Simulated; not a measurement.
# Li2HfO3: from a guess to a relaxed structure, part 2 of 2

Where does this trial cell of Li2HfO3 go when cell and atoms are let free?

DFT PBE, scalar-relativistic, plane waves, PAW.

## Step 4: Final relaxation

The end of the coarse run is made exact in the group found at a tolerance of 0.06 Å and reduced to its primitive cell.

File input.yaml:

```yaml
crystal:
  lattice:
    - [3.6717534182, 0.0, 0.0]
    - [-1.8358767091, 3.1798317366, 0.0]
    - [0.0, 0.0, 9.4164665033]
  atoms:
    - { symbol: Li, position: [0.0, 0.0, 0.1232729685] }
    - { symbol: Li, position: [0.0, 0.0, 0.8767270315] }
    - { symbol: Hf, position: [0.0, 0.0, 0.5] }
    - { symbol: O, position: [0.5, 0.0, 0.0] }
    - { symbol: O, position: [0.0, 0.5, 0.0] }
    - { symbol: O, position: [0.5, 0.5, 0.0] }
basis:
  ecutwfc: 420
kpoints:
  mp_grid: { grid: [12, 12, 4] }
hamiltonian:
  xc: pbe
scf:
  occupations: { method: gaussian, width: 0.1 }
output:
  forces: true
  stress: true
  eigenvalues: true
  write_density: true
  write_potential: true
  elf: true
  volumetric_format: npy
relax:
  adjacent_minimum: "off"
  f_tol: 0.01
  max_steps: 80
  cell: { stress_tol: 0.05 }
```

Launch:

```bash
> dft run input.yaml --threads 1 --pin off --max-ram 2560MiB --backend cpu --events-out ev --progress --plain --runs-dir out
```

The log of the run:

```text
Warning: RAYON_NUM_THREADS=1 ignored (pool sized by the plan → 1); use --threads N
[... 10 set-up lines as earlier in the session ...]
Crystal: 6 atoms, lattice volume = 109.943 Å³
Basis set: ecut = 420 eV, 2107 PW (Γ), exchange–correlation on 50×50×128 points (8 copies of the dense FFT grid, shifted against one another)
Bands: 31, of which v1, the nominal top of the filled ones, is band 25 counted from 1 (24 counted from 0)
[... 1 set-up line as earlier in the session ...]
Space group: P6/mmm (ITA 191), of the structure as read, at distance tolerance 4.8e-5 Å
k-points: 57 of 576
[... 10 set-up lines as earlier in the session ...]
SCF iter   1: F=—  HF=-17822.655681 eV  |F-HF|=—  |Δ(HF+E_count)|=         —  Δρ=1.22e-2  dr2=5.93e-1  ethr=1.77e-3  ⟨swp⟩=5.3  Hψ=6171  notcnv=0
preconditioner: auto → LDOS  [metal: Δε(μ)=0.009 eV  Ē_g=10.841 eV  σ=0.100 eV  W_gap=0.05  n_scr=36 (ndim 8)  ℏωp=21.8 eV  f_vac=0.178  D(μ)=9.33/eV (n_scr^D=106)  β→1.0]
SCF iter   2: F=—  HF=-17822.613447 eV  |F-HF|=—  |Δ(HF+E_count)|=   4.22e-2  Δρ=3.88e-3  dr2=5.46e-2  ethr=1.19e-3  ⟨swp⟩=2.0  Hψ=2385  notcnv=0  defer=16
SCF iter   3: F=—  HF=-17822.615458 eV  |F-HF|=—  |Δ(HF+E_count)|=   2.01e-3  Δρ=3.09e-3  dr2=1.66e-2  ethr=1.09e-4  ⟨swp⟩=2.0  Hψ=2010  notcnv=0  defer=20
SCF iter   4: F=—  HF=-17822.612839 eV  |F-HF|=—  |Δ(HF+E_count)|=   2.62e-3  Δρ=7.98e-4  dr2=1.22e-3  ethr=3.32e-5  ⟨swp⟩=2.2  Hψ=2799  notcnv=0  defer=19
SCF iter   5: F=—  HF=-17822.613617 eV  |F-HF|=—  |Δ(HF+E_count)|=   7.78e-4  Δρ=7.37e-4  dr2=3.11e-3  ethr=2.44e-6  ⟨swp⟩=2.0  Hψ=3352  notcnv=0  defer=13
SCF iter   6: F=—  HF=-17822.613522 eV  |F-HF|=—  |Δ(HF+E_count)|=   9.48e-5  Δρ=3.41e-4  dr2=2.00e-4  ethr=2.44e-6  ⟨swp⟩=2.0  Hψ=3257  notcnv=0  defer=12
SCF iter   7: F=—  HF=-17822.613515 eV  |F-HF|=—  |Δ(HF+E_count)|=   7.48e-6  Δρ=1.64e-4  dr2=5.65e-5  ethr=4.00e-7  ⟨swp⟩=2.0  Hψ=3207  notcnv=0  defer=11
SCF iter   8: F=—  HF=-17822.613450 eV  |F-HF|=—  |Δ(HF+E_count)|=   6.51e-5  Δρ=1.49e-4  dr2=9.81e-5  ethr=1.13e-7  ⟨swp⟩=3.0  Hψ=3173  notcnv=0  defer=11
SCF iter   9: F=—  HF=-17822.613446 eV  |F-HF|=—  |Δ(HF+E_count)|=   3.27e-6  Δρ=2.19e-5  dr2=7.80e-7  ethr=1.13e-7  ⟨swp⟩=1.2  Hψ=1744  notcnv=0  defer=11
SCF iter  10: F=-17822.613447 eV  HF=-17822.613447 eV  |F-HF|=3.27e-9  |Δ(HF+E_count)|=   3.20e-7  Δρ=6.21e-6  dr2=4.02e-8  ethr=2.00e-10  ⟨swp⟩=8.3  Hψ=11217  notcnv=0
SCF 1 converged in 10 iterations: F = -17822.613447 eV  dr2 = 4.02e-8
relax step   1: F+E_penalty+E_count = -17822.61344663 eV  Δ(F+E_penalty+E_count) = +0.000e0 eV  max|allowed force component| = 3.267e-2 eV/Å  Δτ_max = 0.0000 Å  P = -0.020 GPa  Ω = 109.943 Å³  (10 SCF iters, dr2 threshold 1.00e-7 eV, accepted)
Crystal: 6 atoms, lattice volume = 110.615 Å³
Basis set: ecut = 420 eV, 2179 PW (Γ), exchange–correlation on 50×50×128 points (8 copies of the dense FFT grid, shifted against one another)
Initial density: handed on by an earlier stage of this run
Initial wavefunctions: those handed on with the density
iter 1 solved again at ethr=2.23e-4 eV; its pass at ethr=3.10e-3 eV (dr2=1.11e-1 eV) is discarded
SCF iter   1: F=—  HF=-17822.619452 eV  |F-HF|=—  |Δ(HF+E_count)|=         —  Δρ=4.79e-3  dr2=1.12e-1  ethr=2.23e-4  ⟨swp⟩=1.0  Hψ=6806  notcnv=0
preconditioner: auto → LDOS  [metal: Δε(μ)=0.006 eV  Ē_g=10.955 eV  σ=0.100 eV  W_gap=0.03  n_scr=36 (ndim 8)  ℏωp=21.8 eV  f_vac=0.179  D(μ)=9.37/eV (n_scr^D=106)  β→1.0]
SCF iter   2: F=—  HF=-17822.612538 eV  |F-HF|=—  |Δ(HF+E_count)|=   6.91e-3  Δρ=7.79e-4  dr2=1.56e-3  ethr=2.23e-4  ⟨swp⟩=1.0  Hψ=1767  notcnv=0
SCF iter   3: F=—  HF=-17822.613546 eV  |F-HF|=—  |Δ(HF+E_count)|=   1.01e-3  Δρ=4.54e-4  dr2=3.44e-4  ethr=3.12e-6  ⟨swp⟩=2.0  Hψ=2686  notcnv=0
SCF iter   4: F=—  HF=-17822.613474 eV  |F-HF|=—  |Δ(HF+E_count)|=   7.21e-5  Δρ=1.54e-4  dr2=4.18e-5  ethr=6.89e-7  ⟨swp⟩=2.0  Hψ=3205  notcnv=0
SCF iter   5: F=—  HF=-17822.613435 eV  |F-HF|=—  |Δ(HF+E_count)|=   3.90e-5  Δρ=8.58e-5  dr2=4.44e-5  ethr=8.35e-8  ⟨swp⟩=2.0  Hψ=3205  notcnv=0
SCF iter   6: F=—  HF=-17822.613439 eV  |F-HF|=—  |Δ(HF+E_count)|=   4.04e-6  Δρ=4.64e-5  dr2=5.67e-6  ethr=8.35e-8  ⟨swp⟩=2.0  Hψ=1979  notcnv=0
SCF iter   7: F=-17822.613443 eV  HF=-17822.613443 eV  |F-HF|=1.43e-7  |Δ(HF+E_count)|=   3.72e-6  Δρ=1.07e-5  dr2=1.62e-7  ethr=3.95e-10  ⟨swp⟩=6.5  Hψ=11318  notcnv=0
the search or the solves at the SCF's close seem to have found levels that the self-consistency loop had missed (the run counts 1). By its estimate they hold under 1e-12 electrons; where the run keeps them, the occupations were computed again with them
SCF 2 converged in 7 iterations: F = -17822.613443 eV  dr2 = 1.62e-7
relax step   2: F+E_penalty+E_count = -17822.61344274 eV  Δ(F+E_penalty+E_count) = +3.893e-6 eV  max|allowed force component| = 2.054e-2 eV/Å  Δτ_max = 0.0091 Å  P = -0.013 GPa  Ω = 110.615 Å³  energy of the carried Pulay correction = -1.357e-3 eV  (7 SCF iters, dr2 threshold 1.97e-7 eV, accepted)
Crystal: 6 atoms, lattice volume = 110.980 Å³
Basis set: ecut = 420 eV, 2191 PW (Γ), exchange–correlation on 50×50×128 points (8 copies of the dense FFT grid, shifted against one another)
iter 1 solved again at ethr=8.77e-5 eV; its pass at ethr=3.10e-3 eV (dr2=4.38e-2 eV) is discarded
SCF iter   1: F=—  HF=-17822.615300 eV  |F-HF|=—  |Δ(HF+E_count)|=         —  Δρ=2.95e-3  dr2=4.41e-2  ethr=8.77e-5  ⟨swp⟩=1.0  Hψ=6621  notcnv=0
preconditioner: auto → LDOS  [metal: Δε(μ)=0.003 eV  Ē_g=10.947 eV  σ=0.100 eV  W_gap=0.02  n_scr=36 (ndim 8)  ℏωp=21.7 eV  f_vac=0.186  D(μ)=9.21/eV (n_scr^D=106)  β→1.0]
SCF iter   2: F=—  HF=-17822.612616 eV  |F-HF|=—  |Δ(HF+E_count)|=   2.68e-3  Δρ=6.40e-4  dr2=3.30e-4  ethr=8.77e-5  ⟨swp⟩=1.0  Hψ=1767  notcnv=0
SCF iter   3: F=—  HF=-17822.612975 eV  |F-HF|=—  |Δ(HF+E_count)|=   3.60e-4  Δρ=1.87e-4  dr2=1.18e-4  ethr=6.60e-7  ⟨swp⟩=2.0  Hψ=2717  notcnv=0
SCF iter   4: F=—  HF=-17822.612972 eV  |F-HF|=—  |Δ(HF+E_count)|=   3.16e-6  Δρ=7.67e-5  dr2=1.97e-5  ethr=2.37e-7  ⟨swp⟩=2.0  Hψ=3182  notcnv=0
SCF iter   5: F=—  HF=-17822.612932 eV  |F-HF|=—  |Δ(HF+E_count)|=   3.96e-5  Δρ=4.48e-5  dr2=1.17e-5  ethr=3.94e-8  ⟨swp⟩=2.0  Hψ=3201  notcnv=0
SCF iter   6: F=—  HF=-17822.612934 eV  |F-HF|=—  |Δ(HF+E_count)|=   1.80e-6  Δρ=2.38e-5  dr2=8.26e-7  ethr=2.34e-8  ⟨swp⟩=2.0  Hψ=1997  notcnv=0
SCF iter   7: F=—  HF=-17822.612935 eV  |F-HF|=—  |Δ(HF+E_count)|=   6.63e-7  Δρ=5.93e-6  dr2=7.21e-8  ethr=1.65e-9  ⟨swp⟩=2.1  Hψ=3063  notcnv=0
SCF iter   8: F=-17822.612935 eV  HF=-17822.612935 eV  |F-HF|=4.87e-9  |Δ(HF+E_count)|=   4.54e-8  Δρ=1.83e-6  dr2=3.79e-9  ethr=5.27e-11  ⟨swp⟩=7.0  Hψ=9243  notcnv=0
SCF 3 converged in 8 iterations: F = -17822.612935 eV  dr2 = 3.79e-9
relax step   3: F+E_penalty+E_count = -17822.61293497 eV  Δ(F+E_penalty+E_count) = +5.078e-4 eV  max|allowed force component| = 8.728e-3 eV/Å  Δτ_max = 0.0061 Å  P = -0.004 GPa  Ω = 110.980 Å³  energy of the carried Pulay correction = -2.088e-3 eV  (8 SCF iters, dr2 threshold 2.64e-8 eV, accepted)
[... 12 lines left out ...]
relax step   4: F+E_penalty+E_count = -17822.61634380 eV  Δ(F+E_penalty+E_count) = -3.409e-3 eV  max|allowed force component| = 8.650e-3 eV/Å  Δτ_max = 0.0000 Å  P = +0.044 GPa  Ω = 110.980 Å³  stress off target by 1.88e-1 GPa  SCF on the basis re-selected at this cell (its energy is not comparable with the rows above)  (8 SCF iters)
[... 14 lines left out ...]
relax step   5: F+E_penalty+E_count = -17822.61441772 eV  Δ(F+E_penalty+E_count) = +1.926e-3 eV  max|allowed force component| = 1.572e-2 eV/Å  Δτ_max = 0.0069 Å  P = -0.023 GPa  Ω = 111.843 Å³  energy of the carried Pulay correction = -2.390e-3 eV  (8 SCF iters, dr2 threshold 8.80e-8 eV, accepted)
[... 11 lines left out ...]
relax step   6: F+E_penalty+E_count = -17822.61461775 eV  Δ(F+E_penalty+E_count) = -2.000e-4 eV  max|allowed force component| = 1.074e-4 eV/Å  Δτ_max = 0.0030 Å  P = -0.003 GPa  Ω = 111.817 Å³  energy of the carried Pulay correction = -2.257e-3 eV  (7 SCF iters, dr2 threshold 1.55e-8 eV, accepted)
Basis set: ecut = 420 eV, 2193 PW (Γ), exchange–correlation on 50×50×144 points (8 copies of the dense FFT grid, shifted against one another)
iter 1 solved again at ethr=1.97e-7 eV; its pass at ethr=3.10e-3 eV (dr2=9.86e-5 eV) is discarded
SCF iter   1: F=—  HF=-17822.616851 eV  |F-HF|=—  |Δ(HF+E_count)|=         —  Δρ=8.95e-5  dr2=9.18e-7  ethr=1.97e-7  ⟨swp⟩=3.0  Hψ=10701  notcnv=0
preconditioner: auto → LDOS  [metal: Δε(μ)=0.005 eV  Ē_g=10.932 eV  σ=0.100 eV  W_gap=0.03  n_scr=36 (ndim 8)  ℏωp=21.6 eV  f_vac=0.196  D(μ)=9.25/eV (n_scr^D=106)  β→1.0]
SCF iter   2: F=—  HF=-17822.616957 eV  |F-HF|=—  |Δ(HF+E_count)|=   1.05e-4  Δρ=2.40e-5  dr2=7.38e-7  ethr=1.84e-9  ⟨swp⟩=2.0  Hψ=2875  notcnv=0
SCF iter   3: F=—  HF=-17822.616956 eV  |F-HF|=—  |Δ(HF+E_count)|=   2.49e-7  Δρ=4.84e-6  dr2=2.41e-8  ethr=1.48e-9  ⟨swp⟩=2.0  Hψ=2614  notcnv=0
SCF iter   4: F=—  HF=-17822.616956 eV  |F-HF|=—  |Δ(HF+E_count)|=   1.29e-7  Δρ=2.86e-6  dr2=1.49e-8  ethr=4.83e-11  ⟨swp⟩=2.0  Hψ=3223  notcnv=0
SCF iter   5: F=—  HF=-17822.616956 eV  |F-HF|=—  |Δ(HF+E_count)|=   6.26e-9  Δρ=1.51e-6  dr2=3.43e-9  ethr=2.98e-11  ⟨swp⟩=2.4  Hψ=2612  notcnv=0
SCF iter   6: F=—  HF=-17822.616956 eV  |F-HF|=—  |Δ(HF+E_count)|=   1.72e-9  Δρ=5.97e-7  dr2=1.53e-9  ethr=6.86e-12  ⟨swp⟩=2.0  Hψ=2801  notcnv=0
SCF iter   7: F=—  HF=-17822.616956 eV  |F-HF|=—  |Δ(HF+E_count)|=  4.44e-10  Δρ=4.61e-7  dr2=7.37e-10  ethr=3.06e-12  ⟨swp⟩=2.0  Hψ=2058  notcnv=0
SCF iter   8: F=-17822.616956 eV  HF=-17822.616956 eV  |F-HF|=3.64e-12  |Δ(HF+E_count)|=  1.46e-11  Δρ=1.16e-7  dr2=2.50e-11  ethr=1.00e-12  ⟨swp⟩=4.0  Hψ=8081  notcnv=0
SCF 7 converged in 8 iterations: F = -17822.616956 eV  dr2 = 2.50e-11
relax step   7: F+E_penalty+E_count = -17822.61695641 eV  Δ(F+E_penalty+E_count) = -2.339e-3 eV  max|allowed force component| = 1.404e-4 eV/Å  Δτ_max = 0.0000 Å  P = +0.011 GPa  Ω = 111.817 Å³  stress off target by 4.52e-2 GPa  SCF on the basis re-selected at this cell (its energy is not comparable with the rows above)  (8 SCF iters)
basis re-selected at this cell: Δ(F+E_penalty+E_count) = -2.339e-3 eV, ΔP = +0.014 GPa vs the last step (what re-selecting the basis moved, of the pressure what is left beyond the Pulay correction that the steps carried, after the strain that the cell walked since its last selection, with what the two solves' SCF thresholds leave and, on support functions, any second-order correction that the steps lacked; it is no measure of the basis error at this ecutwfc). The dense FFT grid was sized anew with the basis: this SCF ran on 25×25×72 points, the steps before it on 25×25×64, so part of this shift can come from that change (see relax.cell in the input reference). This SCF's stress stands 4.52e-2 GPa from its target on what of the cell is left free (relax.cell.stress_tol is 5.00e-2 GPa) and its largest allowed force component is 1.40e-4 eV/Å (relax.f_tol is 1.00e-2 eV/Å): within both
SCF converged after 8 iterations
Free energy (F): -17822.616956 eV
Harris-Foulkes:  -17822.616956 eV  (|F-HF|=3.64e-12)
Internal energy: -17822.570701 eV  (E = F + TS)
E sigma→0 (E₀):  -17822.593829 eV
Entropy (-TS):   -0.046255 eV (-7.709 meV/atom)
Fermi energy:    4.719935 eV
--- Per-component energies (eV) ---
  E_band       = -622.461826
  E_kinetic    = 975.483260
  E_local      = -9712.604049  (includes V_loc(G=0)·N_el)
  E_nonlocal   = -1167.169764
  E_hartree    = 4274.573366
  E_xc         = -536.361310
  E_vxc        = -567.466293  (∫ρ·V_xc dr)
  E_paw        = -7436.862917  (= ΣΔE_a)
  E_vpaw       = 1300.141617  (= ΣTr[D̂ρ^β])
  E_aug_tail   = 0.006542  (compensation charges beyond the density's cutoff)
  E_ewald      = -4219.635829
  E_smearing   = -0.046255  (= −TS)
  E_closure    = -0.000000  (closes the sum)
  Σ components = -17822.616956   (vs F -17822.616956, Δ=0.00e0)
--- Forces (eV/Å), atoms counted from 1 ---
  atom   1  Li     0.00000000     0.00000000     0.00014038
  atom   2  Li    -0.00000000     0.00000000    -0.00014038
  atom   3  Hf     0.00000000     0.00000000     0.00000000
  atom   4  O      0.00000000    -0.00000000     0.00000000
  atom   5  O      0.00000000     0.00000000     0.00000000
  atom   6  O     -0.00000000     0.00000000     0.00000000
  max |Σ_I F_I| component: 3.16e-30 eV/Å
--- Stress (GPa, compression-positive) ---
       -0.006586       0.000000       0.000000
       -0.000000      -0.006586      -0.000000
        0.000000      -0.000000       0.045213
  P = ⅓ Tr σ = 0.0107 GPa (0.107 kbar)
--- Band table (eV; the first three rows and the last of 57) ---
  k-point 0: bands = ["-58.7056", "-41.1891", "-41.1361", "-27.3700", "-27.1124", "-27.1124", "-17.6472", "-10.8007", "-10.8007", "-8.7193", "-8.6962", "-8.6962", "-8.6647", "-8.6647", "-8.6540", "-8.6351", "-4.8209", "-1.9035", "-1.9035", "-1.3164", "0.4092", "3.6448", "3.6448", "4.4104", "4.6574", "5.7449", "5.7449", "6.9489", "7.0343", "7.0343", "8.4502"]
  k-point 1: bands = ["-58.7056", "-41.1891", "-41.1361", "-27.3700", "-27.1124", "-27.1124", "-17.6472", "-10.8007", "-10.8007", "-8.7193", "-8.6962", "-8.6962", "-8.6647", "-8.6647", "-8.6540", "-8.6351", "-4.8207", "-1.9033", "-1.9033", "-1.3228", "0.4300", "3.6448", "3.6448", "4.3863", "4.6030", "5.7450", "5.7450", "6.9489", "7.0345", "7.0345", "8.4503"]
  k-point 2: bands = ["-58.7056", "-41.1891", "-41.1361", "-27.3700", "-27.1124", "-27.1124", "-17.6472", "-10.8007", "-10.8007", "-8.7193", "-8.6962", "-8.6962", "-8.6647", "-8.6647", "-8.6540", "-8.6351", "-4.8206", "-1.9032", "-1.9032", "-1.3292", "0.4510", "3.6444", "3.6444", "4.3512", "4.5635", "5.7451", "5.7451", "6.9491", "7.0348", "7.0348", "8.4507"]
  k-point 56: bands = ["-58.7007", "-41.1862", "-41.1344", "-27.3546", "-27.1945", "-27.1945", "-15.2544", "-15.2544", "-11.5845", "-8.7136", "-8.7014", "-8.7014", "-8.6622", "-8.6622", "-8.6514", "-8.6406", "-0.2223", "-0.0824", "-0.0824", "0.6831", "0.6831", "3.3461", "4.6221", "4.6221", "4.6736", "4.6736", "5.1891", "5.1987", "5.1987", "6.4320", "7.7812"]
--- Relaxed structure (5 steps of the walk, 5 accepted, 2 SCFs on fresh bases) ---
  F+E_penalty+E_count = -17822.61695641 eV   max|allowed force component| = 1.404e-4 eV/Å   (the final SCF, on the basis selected at the relaxed cell)
  cell:  # Å, volume = 111.8166 Å³
    - [3.6709956634641325, 1.5764637929851118e-33, -3.1736857046781475e-33]
    - [-1.8354978317320663, 3.179175501742449, 2.268639427564821e-33]
    - [-8.139137280281735e-33, -6.309408744404447e-35, 9.580933906467857]
  atoms:
    - { symbol: Li, position: [2.281757917123153e-34, 5.678159954449161e-36, 0.1206102979884599] }
    - { symbol: Li, position: [-3.238382675489959e-34, 3.1545333080273114e-36, 0.8793897020115402] }
    - { symbol: Hf, position: [-1.5494500745928056e-34, -1.529948654393246e-35, 0.5] }
    - { symbol: O, position: [0.5, -2.3658999810205083e-36, 1.136266007891756e-36] }
    - { symbol: O, position: [2.6620103168232487e-67, 0.5, 1.1362660078917773e-36] }
    - { symbol: O, position: [0.5, 0.5, 1.1362660078917827e-36] }
```

Run time: 66 s. Hardware: 1 thread of Intel Xeon Platinum 8488C (Sapphire Rapids), shared host; peak memory 0.55 GiB.

Step by step:

| step | E - E(step 1) (eV/cell) | largest force component (eV/Å) | pressure (GPa) | volume (Å³) |
| --- | --- | --- | --- | --- |
| 1 | 0.0000 | 0.0327 | -0.02 | 109.94 |
| 2 | 0.0000 | 0.0205 | -0.01 | 110.62 |
| 3 | 0.0005 | 0.0087 | 0.00 | 110.98 |
| 4 | -0.0029 | 0.0086 | 0.04 | 110.98 |
| 5 | -0.0010 | 0.0157 | -0.02 | 111.84 |
| 6 | -0.0012 | 0.0001 | 0.00 | 111.82 |
| 7 | -0.0035 | 0.0001 | 0.01 | 111.82 |

Step 1 is the start. Steps 4, 7 each repeat the geometry before them on a plane-wave basis chosen anew, so the energy can jump there without any move. The walk judges its steps with a correction for the finite basis (Pulay term) that this column leaves out, so accepted steps can climb here and lower ones be refused.

|  | before | after | change |
| --- | --- | --- | --- |
| a (Å) | 3.672 | 3.671 | 0.0 % |
| b (Å) | 3.672 | 3.671 | 0.0 % |
| c (Å) | 9.416 | 9.581 | +1.7 % |
| volume (Å³/atom) | 18.32 | 18.64 | +1.7 % |
| shortest distance (Å) | 1.836 | 1.835 | 0.0 % |
| space group (0.01 Å) | P6/mmm | P6/mmm | same |

Forces and stress were held to the start's 24 operations: a distortion of lower symmetry was not tested.

Density in a lattice plane of the grid's cell (edges 3.67 and 9.58 Å, at 0.000 of the third edge), which holds Li and Hf and O.

Ten even steps from ' ' (0.02 e/Å³) to '@' (35.56 e/Å³):
```
          ..        
..                  
..                  
                    
                    
                    
                    
                    
--::              ::
@@++..          ..++
--::              ::
                    
                    
                    
                    
                    
..                  
..                  
          ..        
        ..::..      
```
Columns run along the first of these edges and rows up along the second, over one cell in 10 and 20 even steps from the bottom left corner. Atoms in the plane (fractional): Li at (0.00, 0.12), Li at (1.00, 0.88), Hf at (1.00, 0.50), O at (0.50, 0.00).

ELF in the same plane.

Ten even steps from ' ' (0.00) to '@' (0.98):
```
..  ..**%%@@%%**..  
@@##  --##%%##--  ##
@@@@    ..::..    @@
..                  
  ..................
..::----======----::
    ..--++++++--..  
::::..::==++==::..::
%%%%==..::==::..==%%
##%%**....--....**%%
%%%%==..::==::..==%%
::::..::==++==::..::
    ..--++++++--..  
..::----======----::
  ..................
..                  
@@@@    ..::..    @@
@@##  --##%%##--  ##
..  ..**%%@@%%**..  
    ::####--####::  
```
Columns run along the first of these edges and rows up along the second, over one cell in 10 and 20 even steps from the bottom left corner. Atoms in the plane (fractional): Li at (0.00, 0.12), Li at (1.00, 0.88), Hf at (1.00, 0.50), O at (0.50, 0.00).

Both are smooth fields of the valence electrons: close to the nuclei they are not physical.

Outside the cores ELF peaks at 0.93 beside O, off the lines to its neighbours, 0.6 Å from O; 0.58 between the atoms, 2.2 Å from Hf.

## Step 5: Variant: eigensolver.kind davidson

File input.yaml:

```yaml
crystal:
  lattice:
    - [3.6709956635, 0.0, 0.0]
    - [-1.8354978317, 3.1791755017, 0.0]
    - [0.0, 0.0, 9.5809339065]
  atoms:
    - { symbol: Li, position: [0.0, 0.0, 0.120610298] }
    - { symbol: Li, position: [0.0, 0.0, 0.879389702] }
    - { symbol: Hf, position: [0.0, 0.0, 0.5] }
    - { symbol: O, position: [0.5, 0.0, 0.0] }
    - { symbol: O, position: [0.0, 0.5, 0.0] }
    - { symbol: O, position: [0.5, 0.5, 0.0] }
basis:
  ecutwfc: 420
kpoints:
  mp_grid: { grid: [12, 12, 4] }
hamiltonian:
  xc: pbe
scf:
  occupations: { method: gaussian, width: 0.1 }
  eigensolver: { kind: davidson }
output:
  forces: true
  eigenvalues: true
  stress: true
```

Launch:

```bash
> dft run input.yaml --threads 1 --pin off --max-ram 2560MiB --backend cpu --events-out ev --progress --plain --runs-dir out
```

The log of the run, cut to the lines that bear on the results:

```text
Warning: RAYON_NUM_THREADS=1 ignored (pool sized by the plan → 1); use --threads N
[...]
[... 5 set-up lines as earlier in the session ...]
[...]
Crystal: 6 atoms, lattice volume = 111.817 Å³
[...]
  atom   3  Hf     0.00000000    -0.00000000     0.00000000
  atom   4  O     -0.00000000    -0.00000000     0.00000000
  atom   5  O      0.00000000     0.00000000     0.00000000
  atom   6  O      0.00000000    -0.00000000     0.00000000
[...]
--- Stress (GPa, compression-positive) ---
       -0.006570       0.000000       0.000000
       -0.000000      -0.006570       0.000000
        0.000000       0.000000       0.045205
  P = ⅓ Tr σ = 0.0107 GPa (0.107 kbar)
--- Band table (eV; the first three rows and the last of 57) ---
[...]
```

Wall time 11 s (1 thread of Intel Xeon Platinum 8488C (Sapphire Rapids), shared host); peak memory 0.47 GiB.

```
    run     ending  energy change  pressure (GPa)  gap (eV)  force (eV/Å)  cycles  time
 step 4  converged              0             0.0      0.00          0.00       -  66 s
variant  converged   0.0 meV/atom             0.0      0.00          0.00      10  11 s
```

The changed solver doesn't alter the result here (within 0.5 meV/atom).

## Step 6: Outcome

The summary covers parts 1 to 2. Changes of volume or cell count from the first structure of part 1.

```
                                                              quantity                                                                       value
                                symmetry at the end (tolerance 0.05 Å)                                                space group P6/mmm (No. 191)
                                                     conventional cell  a = 3.671 Å, b = 3.671 Å, c = 9.581 Å, α = 90.00°, β = 90.00°, γ = 120.00°
                                                                volume                                                               18.64 Å³/atom
energy over the elements (uncorrected; H, N, O, F and Cl as molecules)                                                               +0.51 eV/atom
                                                       gap on the mesh                                                                none (metal)
```

What this shows: The space group P6/mmm (No. 191) is kept, and the volume per atom grows by 40.5 % from the first guess. With a positive formation energy it can't be a ground state. No finished test with a distortion of lower symmetry is shown, so the end may be a saddle point. Spin-orbit coupling is left out for Hf. 
